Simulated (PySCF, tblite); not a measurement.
# C4H10AlBr3O: NMR shieldings, part 2 of 3

tblite 0.8.0 and PySCF 2.14.0. Atoms count from 0. Earlier steps stand in the parts before.

## 5. NMR shieldings: PBE/pcSseg-1 Br:us-x2c-TZVPall-2c (PBE), spin–orbit

Job settings and geometry (Å):

```
{"job": {"kind": "hnmr", "xc": "PBE", "basis": {"default": "pcSseg-1", "Br": "us-x2c-TZVPall-2c"}, "rel": "so"}, "charge": 0, "multiplicity": 1}
C      2.048036     0.244496     0.966871
C      1.261761    -0.424103    -0.131107
O     -0.058239     0.154902    -0.269646
C     -1.107016    -0.456380     0.522115
C     -1.717725    -1.631961    -0.192671
Al    -0.405386     1.880403    -1.025341
Br     1.475644     2.292794    -2.229907
Br    -0.710054     3.147197     0.842180
Br    -2.301186     1.536929    -2.228883
H      3.034895    -0.234346     1.050867
H      2.204737     1.309162     0.740953
H      1.544125     0.165274     1.941236
H      1.743578    -0.298019    -1.109518
H      1.116989    -1.499648     0.045722
H     -0.668691    -0.722027     1.496050
H     -1.844122     0.339148     0.703246
H     -0.980379    -2.424617    -0.388260
H     -2.516982    -2.060675     0.429744
H     -2.155268    -1.308951    -1.147663
```

With the program's defaults for keys left out, this is: PBE/pcSseg-1 Br:us-x2c-TZVPall-2c GIAO NMR shielding, X2C with spin-orbit coupling, screened-nuclear two-electron part, Gaussian nuclei, gas phase.

The program printed:

```text
spin-free SCF
coarse grid: 78968 points
cycle   1  E = -8294.0277088039  dE =  3.756e-01  |g| = 7.704e-01  |ddm| = 4.166e+00
cycle   2  E = -8293.9143451849  dE =  1.134e-01  |g| = 1.021e+00  |ddm| = 1.447e+00
cycle   3  E = -8294.1275698598  dE = -2.132e-01  |g| = 2.669e-01  |ddm| = 9.083e-01
cycle   4  E = -8294.1374426436  dE = -9.873e-03  |g| = 9.586e-02  |ddm| = 2.218e-01
cycle   5  E = -8294.1392015904  dE = -1.759e-03  |g| = 2.558e-02  |ddm| = 8.472e-02
cycle   6  E = -8294.1393046626  dE = -1.031e-04  |g| = 9.187e-03  |ddm| = 2.611e-02
cycle   7  E = -8294.1393291121  dE = -2.445e-05  |g| = 1.408e-03  |ddm| = 9.634e-03
cycle   8  E = -8294.1393295341  dE = -4.220e-07  |g| = 4.622e-04  |ddm| = 1.642e-03
final grid: 160872 points
cycle   9  E = -8294.1390948923  dE = -4.138e-07  |g| = 7.262e-04  |ddm| = 4.016e-03
cycle  10  E = -8294.1390946725  dE =  2.199e-07  |g| = 1.277e-03  |ddm| = 1.599e-03
cycle  11  E = -8294.1390949817  dE = -3.093e-07  |g| = 2.112e-04  |ddm| = 1.080e-03
cycle  12  E = -8294.1390949899  dE = -8.171e-09  |g| = 2.681e-05  |ddm| = 1.571e-04
converged SCF energy = -8294.1390949899
two-component SCF
cycle   1  E = -8293.9425812596  dE = -8.294e+03  |FDS-SDF| = 1.555e+01
cycle   2  E = -8294.3658299283  dE = -4.232e-01  |FDS-SDF| = 1.498e-02
cycle   3  E = -8294.3658302001  dE = -2.718e-07  |FDS-SDF| = 2.965e-03
cycle   4  E = -8294.3658300199  dE =  1.802e-07  |FDS-SDF| = 2.159e-03
cycle   5  E = -8294.3658305550  dE = -5.351e-07  |FDS-SDF| = 7.179e-04
cycle   6  E = -8294.3658306596  dE = -1.047e-07  |FDS-SDF| = 7.367e-05
cycle   7  E = -8294.3658306601  dE = -4.075e-10  |FDS-SDF| = 3.777e-05
converged, E = -8294.3658306601

Field gradients (au) and densities at the nuclei (bohr^-3)
atom        Vxx        Vyy        Vzz        centre      nuclear mean
  0 C     -0.0168    -0.0634     0.0802        114.345        114.345
  1 C     -0.2387    -0.3217     0.5604        114.375        114.375
  2 O      0.3880     1.6232    -2.0112        281.958        281.958
  3 C     -0.2454    -0.3079     0.5533        114.377        114.377
  4 C     -0.0103    -0.0700     0.0803        114.345        114.345
  5 Al    -0.1460    -0.1497     0.2957       1260.444       1260.430
  6 Br    -1.4187    -1.7720     3.1907      39290.185      39261.630
  7 Br    -1.4620    -1.7020     3.1640      39290.178      39261.623
  8 Br    -1.4177    -1.7861     3.2037      39290.187      39261.632
  9 H     -0.1415    -0.1513     0.2927          0.377          0.377
 10 H     -0.1373    -0.1487     0.2860          0.376          0.376
 11 H     -0.1403    -0.1520     0.2923          0.380          0.380
 12 H     -0.1261    -0.1506     0.2767          0.383          0.383
 13 H     -0.1256    -0.1549     0.2806          0.389          0.389
 14 H     -0.1256    -0.1538     0.2794          0.387          0.387
 15 H     -0.1176    -0.1545     0.2720          0.383          0.383
 16 H     -0.1407    -0.1519     0.2926          0.381          0.381
 17 H     -0.1415    -0.1511     0.2926          0.377          0.377
 18 H     -0.1402    -0.1467     0.2869          0.375          0.375
without picture change
  6 Br                           3.2935                     60063.380
  7 Br                           3.2661                     60063.369
  8 Br                           3.3068                     60063.382

Core orbital energies (eV)
atom   shell        mean    spread
  5 Al 1s        -1511.663   0.000
  5 Al 2s         -108.780   0.000
  5 Al 2p1/2       -70.600   0.000
  5 Al 2p3/2       -70.175   0.035
  6 Br 1s       -13301.953   0.000
  6 Br 2s        -1730.909   0.000
  6 Br 3s         -236.431   0.000
  6 Br 4s          -19.446   0.000
  6 Br 2p1/2     -1558.348   0.000
  6 Br 2p3/2     -1511.419   0.032
  6 Br 3p1/2      -176.509   0.000
  6 Br 3p3/2      -169.720   0.097
  6 Br 3d3/2       -65.892   0.104
  6 Br 3d5/2       -64.864   0.137
  7 Br 1s       -13301.824   0.000
  7 Br 2s        -1730.779   0.000
  7 Br 3s         -236.301   0.000
  7 Br 4s          -19.313   0.000
  7 Br 2p1/2     -1558.218   0.000
  7 Br 2p3/2     -1511.289   0.032
  7 Br 3p1/2      -176.379   0.000
  7 Br 3p3/2      -169.590   0.096
  7 Br 3d3/2       -65.762   0.103
  7 Br 3d5/2       -64.734   0.135
  8 Br 1s       -13301.857   0.000
  8 Br 2s        -1730.812   0.000
  8 Br 3s         -236.334   0.000
  8 Br 4s          -19.347   0.000
  8 Br 2p1/2     -1558.252   0.000
  8 Br 2p3/2     -1511.323   0.032
  8 Br 3p1/2      -176.412   0.000
  8 Br 3p3/2      -169.623   0.097
  8 Br 3d3/2       -65.796   0.104
  8 Br 3d5/2       -64.767   0.137

Shielding tensors (ppm)
atom      isotropic    diamagn.    paramagn.     s11        s22        s33       span
  0 C       165.71      249.14      -83.43     148.78     170.97     177.39      28.61
  1 C       108.29      248.54     -140.26      71.28      89.39     164.19      92.90
  2 O       259.14      405.64     -146.50     221.15     259.48     296.78      75.63
  3 C       109.41      248.99     -139.58      73.18      94.10     160.96      87.78
  4 C       166.29      248.61      -82.33     147.86     169.71     181.29      33.43
  5 Al      454.36      783.64     -329.28     423.79     460.05     479.24      55.45
  6 Br     2888.10     2989.61     -101.51    2714.28    2791.24    3158.78     444.50
  7 Br     2848.24     2989.80     -141.55    2645.43    2748.19    3151.10     505.67
  8 Br     2860.94     2989.50     -128.57    2688.89    2735.36    3158.56     469.66
  9 H        30.28       27.88        2.41      25.97      26.21      38.67      12.70
 10 H        29.00       30.08       -1.08      24.33      30.28      32.39       8.06
 11 H        29.70       31.10       -1.39      26.04      28.56      34.50       8.46
 12 H        26.01       31.48       -5.48      21.36      27.01      29.65       8.28
 13 H        27.46       32.89       -5.43      21.27      28.14      32.95      11.68
 14 H        27.52       33.11       -5.59      22.36      27.73      32.48      10.12
 15 H        26.22       32.10       -5.88      21.47      27.22      29.97       8.50
 16 H        29.79       30.65       -0.86      25.10      28.85      35.43      10.33
 17 H        30.24       27.83        2.41      26.00      26.36      38.35      12.34
 18 H        29.04       29.92       -0.87      22.56      30.89      33.69      11.13
```

Run time: 4.2 min. Hardware: 2 threads of Arm Neoverse V1, shared host; peak memory 2.5 GiB.

In short:

```tsv
quantity	value
energy from spin-orbit coupling	-0.2267 Eh
```

## 6. NMR shieldings: KT2/pcSseg-1 Br:us-x2c-TZVPall-2c (KT2), spin–orbit

The job, as its differences from that of step 5:

```diff
@@ -1,2 +1,2 @@
-{"job": {"kind": "hnmr", "xc": "PBE", "basis": {"default": "pcSseg-1", "Br": "us-x2c-TZVPall-2c"}, "rel": "so"}, "charge": 0, "multiplicity": 1}
+{"job": {"kind": "hnmr", "xc": "KT2", "basis": {"default": "pcSseg-1", "Br": "us-x2c-TZVPall-2c"}, "rel": "so"}, "charge": 0, "multiplicity": 1}
 C      2.048036     0.244496     0.966871
```

With the program's defaults for keys left out, this is: KT2/pcSseg-1 Br:us-x2c-TZVPall-2c GIAO NMR shielding, X2C with spin-orbit coupling, screened-nuclear two-electron part, Gaussian nuclei, gas phase.

The program printed:

```text
spin-free SCF
coarse grid: 78968 points
cycle   1  E = -8332.0296265056  dE =  4.705e-01  |g| = 1.622e+00  |ddm| = 4.195e+00
cycle   2  E = -8331.8850913273  dE =  1.445e-01  |g| = 1.266e+00  |ddm| = 1.562e+00
cycle   3  E = -8332.0690722738  dE = -1.840e-01  |g| = 7.158e-01  |ddm| = 1.328e+00
cycle   4  E = -8332.1436607324  dE = -7.459e-02  |g| = 2.756e-01  |ddm| = 5.260e-01
cycle   5  E = -8332.1565272699  dE = -1.287e-02  |g| = 3.647e-02  |ddm| = 2.070e-01
cycle   6  E = -8332.1567302927  dE = -2.030e-04  |g| = 2.004e-02  |ddm| = 5.075e-02
cycle   7  E = -8332.1568472042  dE = -1.169e-04  |g| = 4.146e-03  |ddm| = 2.323e-02
cycle   8  E = -8332.1568516379  dE = -4.434e-06  |g| = 1.474e-03  |ddm| = 5.174e-03
final grid: 160872 points
cycle   9  E = -8332.1573077672  dE = -1.190e-06  |g| = 1.075e-02  |ddm| = 4.360e-03
cycle  10  E = -8332.1573064584  dE =  1.309e-06  |g| = 3.128e-03  |ddm| = 3.974e-03
cycle  11  E = -8332.1573047583  dE =  1.700e-06  |g| = 4.135e-03  |ddm| = 5.667e-03
cycle  12  E = -8332.1573086677  dE = -3.909e-06  |g| = 7.626e-04  |ddm| = 3.543e-03
cycle  13  E = -8332.1573087962  dE = -1.284e-07  |g| = 3.266e-05  |ddm| = 6.027e-04
cycle  14  E = -8332.1573087964  dE = -1.819e-10  |g| = 9.742e-06  |ddm| = 3.265e-05
converged SCF energy = -8332.1573087964
two-component SCF
cycle   1  E = -8331.9599403283  dE = -8.332e+03  |FDS-SDF| = 1.558e+01
cycle   2  E = -8332.3841538869  dE = -4.242e-01  |FDS-SDF| = 1.526e-02
cycle   3  E = -8332.3841541817  dE = -2.948e-07  |FDS-SDF| = 2.802e-03
cycle   4  E = -8332.3841540246  dE =  1.571e-07  |FDS-SDF| = 1.985e-03
cycle   5  E = -8332.3841544889  dE = -4.643e-07  |FDS-SDF| = 6.741e-04
cycle   6  E = -8332.3841545902  dE = -1.013e-07  |FDS-SDF| = 8.620e-05
cycle   7  E = -8332.3841545910  dE = -7.840e-10  |FDS-SDF| = 4.011e-05
converged, E = -8332.3841545910

Field gradients (au) and densities at the nuclei (bohr^-3)
atom        Vxx        Vyy        Vzz        centre      nuclear mean
  0 C     -0.0168    -0.0634     0.0801        114.899        114.899
  1 C     -0.2417    -0.3202     0.5619        114.931        114.931
  2 O      0.4175     1.6575    -2.0750        282.868        282.867
  3 C     -0.2484    -0.3060     0.5544        114.933        114.933
  4 C     -0.0106    -0.0700     0.0806        114.898        114.898
  5 Al    -0.1433    -0.1479     0.2912       1261.350       1261.337
  6 Br    -1.3677    -1.7566     3.1243      39692.658      39663.048
  7 Br    -1.4231    -1.6740     3.0971      39692.653      39663.043
  8 Br    -1.3585    -1.7806     3.1390      39692.660      39663.050
  9 H     -0.1414    -0.1509     0.2924          0.382          0.382
 10 H     -0.1375    -0.1484     0.2860          0.380          0.380
 11 H     -0.1406    -0.1517     0.2923          0.385          0.385
 12 H     -0.1261    -0.1504     0.2765          0.387          0.387
 13 H     -0.1261    -0.1548     0.2809          0.393          0.393
 14 H     -0.1260    -0.1537     0.2798          0.391          0.391
 15 H     -0.1178    -0.1543     0.2721          0.387          0.387
 16 H     -0.1410    -0.1516     0.2926          0.386          0.386
 17 H     -0.1414    -0.1508     0.2922          0.382          0.382
 18 H     -0.1403    -0.1463     0.2867          0.380          0.380
without picture change
  6 Br                           3.2257                     60749.193
  7 Br                           3.1977                     60749.185
  8 Br                           3.2407                     60749.196

Core orbital energies (eV)
atom   shell        mean    spread
  5 Al 1s        -1529.164   0.000
  5 Al 2s         -111.224   0.000
  5 Al 2p1/2       -71.940   0.000
  5 Al 2p3/2       -71.510   0.030
  6 Br 1s       -13349.568   0.000
  6 Br 2s        -1740.672   0.000
  6 Br 3s         -239.918   0.000
  6 Br 4s          -19.563   0.000
  6 Br 2p1/2     -1565.827   0.000
  6 Br 2p3/2     -1518.710   0.028
  6 Br 3p1/2      -179.108   0.000
  6 Br 3p3/2      -172.300   0.093
  6 Br 3d3/2       -67.553   0.099
  6 Br 3d5/2       -66.514   0.131
  7 Br 1s       -13349.436   0.000
  7 Br 2s        -1740.540   0.000
  7 Br 3s         -239.786   0.000
  7 Br 4s          -19.427   0.000
  7 Br 2p1/2     -1565.695   0.000
  7 Br 2p3/2     -1518.578   0.028
  7 Br 3p1/2      -178.976   0.000
  7 Br 3p3/2      -172.168   0.091
  7 Br 3d3/2       -67.421   0.098
  7 Br 3d5/2       -66.381   0.129
  8 Br 1s       -13349.472   0.000
  8 Br 2s        -1740.577   0.000
  8 Br 3s         -239.823   0.000
  8 Br 4s          -19.465   0.000
  8 Br 2p1/2     -1565.731   0.000
  8 Br 2p3/2     -1518.615   0.028
  8 Br 3p1/2      -179.013   0.000
  8 Br 3p3/2      -172.205   0.093
  8 Br 3d3/2       -67.457   0.100
  8 Br 3d5/2       -66.418   0.131

Shielding tensors (ppm)
atom      isotropic    diamagn.    paramagn.     s11        s22        s33       span
  0 C       168.10      250.04      -81.94     150.80     173.41     180.11      29.31
  1 C       112.47      249.83     -137.36      76.29      94.67     166.46      90.17
  2 O       258.13      406.63     -148.50     220.42     260.49     293.48      73.06
  3 C       113.76      250.35     -136.59      78.64      99.21     163.43      84.78
  4 C       168.64      249.47      -80.82     150.12     172.03     183.78      33.66
  5 Al      467.56      786.52     -318.95     438.76     472.65     491.28      52.52
  6 Br     2890.40     2996.11     -105.71    2715.19    2793.81    3162.20     447.01
  7 Br     2847.50     2996.31     -148.81    2641.36    2748.78    3152.35     510.98
  8 Br     2862.06     2995.99     -133.93    2689.13    2734.46    3162.59     473.46
  9 H        30.22       27.82        2.40      25.88      26.12      38.67      12.78
 10 H        28.96       30.24       -1.29      24.27      30.24      32.36       8.08
 11 H        29.67       31.29       -1.62      25.99      28.52      34.48       8.49
 12 H        25.94       31.74       -5.80      21.28      26.94      29.61       8.33
 13 H        27.41       33.15       -5.73      21.18      28.10      32.95      11.77
 14 H        27.49       33.38       -5.90      22.28      27.71      32.47      10.19
 15 H        26.14       32.40       -6.26      21.38      27.15      29.88       8.50
 16 H        29.76       30.81       -1.05      25.05      28.79      35.44      10.38
 17 H        30.17       27.78        2.39      25.93      26.26      38.32      12.38
 18 H        29.03       30.08       -1.06      22.54      30.84      33.69      11.15
```

Wall time 4.2 min (2 threads of Arm Neoverse V1, shared host); peak memory 2.5 GiB.

Key values:

```tsv
quantity	value
energy from spin-orbit coupling	-0.2268 Eh
```

## 7. NMR shieldings: B3LYP/pcSseg-1 Br:us-x2c-TZVPall-2c (B3LYP), spin–orbit

The job, as its differences from that of step 6:

```diff
@@ -1,2 +1,2 @@
-{"job": {"kind": "hnmr", "xc": "KT2", "basis": {"default": "pcSseg-1", "Br": "us-x2c-TZVPall-2c"}, "rel": "so"}, "charge": 0, "multiplicity": 1}
+{"job": {"kind": "hnmr", "xc": "B3LYP", "basis": {"default": "pcSseg-1", "Br": "us-x2c-TZVPall-2c"}, "rel": "so"}, "charge": 0, "multiplicity": 1}
 C      2.048036     0.244496     0.966871
```

With the program's defaults for keys left out, this is: B3LYP/pcSseg-1 Br:us-x2c-TZVPall-2c GIAO NMR shielding, X2C with spin-orbit coupling, screened-nuclear two-electron part, Gaussian nuclei, gas phase.

The program printed:

```text
spin-free SCF
coarse grid: 78968 points
cycle   1  E = -8295.6808444317  dE =  4.918e-01  |g| = 6.605e-01  |ddm| = 4.076e+00
cycle   2  E = -8295.6508913784  dE =  2.995e-02  |g| = 7.540e-01  |ddm| = 1.119e+00
cycle   3  E = -8295.7640215196  dE = -1.131e-01  |g| = 1.571e-01  |ddm| = 5.940e-01
cycle   4  E = -8295.7672166541  dE = -3.195e-03  |g| = 4.799e-02  |ddm| = 1.126e-01
cycle   5  E = -8295.7676379447  dE = -4.213e-04  |g| = 1.687e-02  |ddm| = 4.347e-02
cycle   6  E = -8295.7676834268  dE = -4.548e-05  |g| = 4.100e-03  |ddm| = 1.440e-02
cycle   7  E = -8295.7676881931  dE = -4.766e-06  |g| = 5.475e-04  |ddm| = 4.221e-03
final grid: 160872 points
cycle   8  E = -8295.7676200590  dE = -2.651e-07  |g| = 7.260e-04  |ddm| = 3.491e-03
cycle   9  E = -8295.7676199272  dE =  1.319e-07  |g| = 1.026e-03  |ddm| = 1.562e-03
cycle  10  E = -8295.7676201918  dE = -2.647e-07  |g| = 7.449e-05  |ddm| = 9.274e-04
cycle  11  E = -8295.7676201928  dE = -1.000e-09  |g| = 2.847e-05  |ddm| = 7.028e-05
converged SCF energy = -8295.7676201928
two-component SCF
cycle   1  E = -8295.5712009399  dE = -8.296e+03  |FDS-SDF| = 1.554e+01
cycle   2  E = -8295.9940101561  dE = -4.228e-01  |FDS-SDF| = 1.316e-01
cycle   3  E = -8295.9942146915  dE = -2.045e-04  |FDS-SDF| = 3.521e-03
cycle   4  E = -8295.9942202127  dE = -5.521e-06  |FDS-SDF| = 1.770e-03
cycle   5  E = -8295.9942206141  dE = -4.014e-07  |FDS-SDF| = 6.441e-04
cycle   6  E = -8295.9942207184  dE = -1.043e-07  |FDS-SDF| = 1.832e-04
cycle   7  E = -8295.9942207258  dE = -7.360e-09  |FDS-SDF| = 9.640e-05
cycle   8  E = -8295.9942207281  dE = -2.343e-09  |FDS-SDF| = 1.740e-05
converged, E = -8295.9942207281

Field gradients (au) and densities at the nuclei (bohr^-3)
atom        Vxx        Vyy        Vzz        centre      nuclear mean
  0 C     -0.0173    -0.0636     0.0808        114.377        114.377
  1 C     -0.2585    -0.3368     0.5953        114.405        114.405
  2 O      0.3973     1.6556    -2.0529        281.998        281.997
  3 C     -0.2662    -0.3213     0.5876        114.407        114.407
  4 C     -0.0098    -0.0714     0.0812        114.377        114.377
  5 Al    -0.1509    -0.1575     0.3083       1260.468       1260.454
  6 Br    -1.4490    -1.7620     3.2110      39253.350      39224.876
  7 Br    -1.4749    -1.7047     3.1796      39253.343      39224.870
  8 Br    -1.4456    -1.7724     3.2180      39253.352      39224.879
  9 H     -0.1398    -0.1503     0.2902          0.382          0.382
 10 H     -0.1352    -0.1478     0.2830          0.381          0.381
 11 H     -0.1386    -0.1510     0.2897          0.385          0.385
 12 H     -0.1237    -0.1489     0.2726          0.388          0.388
 13 H     -0.1234    -0.1538     0.2771          0.394          0.394
 14 H     -0.1233    -0.1526     0.2759          0.392          0.392
 15 H     -0.1147    -0.1532     0.2679          0.388          0.388
 16 H     -0.1390    -0.1510     0.2901          0.386          0.386
 17 H     -0.1398    -0.1502     0.2900          0.382          0.382
 18 H     -0.1382    -0.1456     0.2838          0.380          0.380
without picture change
  6 Br                           3.3151                     59998.407
  7 Br                           3.2828                     59998.397
  8 Br                           3.3221                     59998.411

Core orbital energies (eV)
atom   shell        mean    spread
  5 Al 1s        -1529.683   0.000
  5 Al 2s         -114.460   0.000
  5 Al 2p1/2       -74.966   0.000
  5 Al 2p3/2       -74.527   0.029
  6 Br 1s       -13353.648   0.000
  6 Br 2s        -1749.958   0.000
  6 Br 3s         -244.258   0.000
  6 Br 4s          -21.316   0.000
  6 Br 2p1/2     -1574.700   0.000
  6 Br 2p3/2     -1527.495   0.027
  6 Br 3p1/2      -183.051   0.000
  6 Br 3p3/2      -176.143   0.087
  6 Br 3d3/2       -69.907   0.101
  6 Br 3d5/2       -68.857   0.134
  7 Br 1s       -13353.525   0.000
  7 Br 2s        -1749.835   0.000
  7 Br 3s         -244.135   0.000
  7 Br 4s          -21.185   0.000
  7 Br 2p1/2     -1574.577   0.000
  7 Br 2p3/2     -1527.371   0.027
  7 Br 3p1/2      -182.927   0.000
  7 Br 3p3/2      -176.020   0.086
  7 Br 3d3/2       -69.783   0.100
  7 Br 3d5/2       -68.734   0.132
  8 Br 1s       -13353.552   0.000
  8 Br 2s        -1749.862   0.000
  8 Br 3s         -244.162   0.000
  8 Br 4s          -21.216   0.000
  8 Br 2p1/2     -1574.604   0.000
  8 Br 2p3/2     -1527.399   0.027
  8 Br 3p1/2      -182.954   0.000
  8 Br 3p3/2      -176.047   0.087
  8 Br 3d3/2       -69.811   0.101
  8 Br 3d5/2       -68.761   0.134

Shielding tensors (ppm)
atom      isotropic    diamagn.    paramagn.     s11        s22        s33       span
  0 C       164.72      248.20      -83.48     147.96     169.52     176.67      28.71
  1 C       108.24      247.40     -139.16      72.61      88.73     163.38      90.77
  2 O       268.53      407.66     -139.13     231.57     269.40     304.63      73.05
  3 C       109.35      247.79     -138.44      74.30      93.37     160.38      86.08
  4 C       165.22      247.58      -82.36     146.98     168.40     180.28      33.30
  5 Al      456.12      782.34     -326.23     421.92     464.73     481.70      59.78
  6 Br     2937.18     2990.24      -53.06    2771.50    2848.30    3191.74     420.25
  7 Br     2903.43     2990.48      -87.06    2713.87    2808.63    3187.78     473.91
  8 Br     2912.35     2990.16      -77.81    2748.66    2797.28    3191.10     442.44
  9 H        30.44       27.89        2.54      26.16      26.31      38.85      12.69
 10 H        29.18       30.15       -0.98      24.51      30.46      32.57       8.06
 11 H        29.87       31.20       -1.33      26.18      28.72      34.71       8.53
 12 H        26.33       31.50       -5.18      21.63      27.41      29.94       8.31
 13 H        27.73       32.94       -5.20      21.63      28.31      33.27      11.64
 14 H        27.79       33.14       -5.35      22.71      27.88      32.77      10.06
 15 H        26.58       32.12       -5.54      21.88      27.62      30.23       8.36
 16 H        29.96       30.75       -0.79      25.24      29.00      35.63      10.40
 17 H        30.39       27.84        2.55      26.15      26.49      38.53      12.37
 18 H        29.18       29.96       -0.79      22.65      31.04      33.84      11.19
```

Run time: 18 min. Hardware: 2 threads of Arm Neoverse V1, shared host; peak memory 3.2 GiB.

In short:

```tsv
quantity	value
energy from spin-orbit coupling	-0.2266 Eh
```

(Part 2 of 3 ends here.)
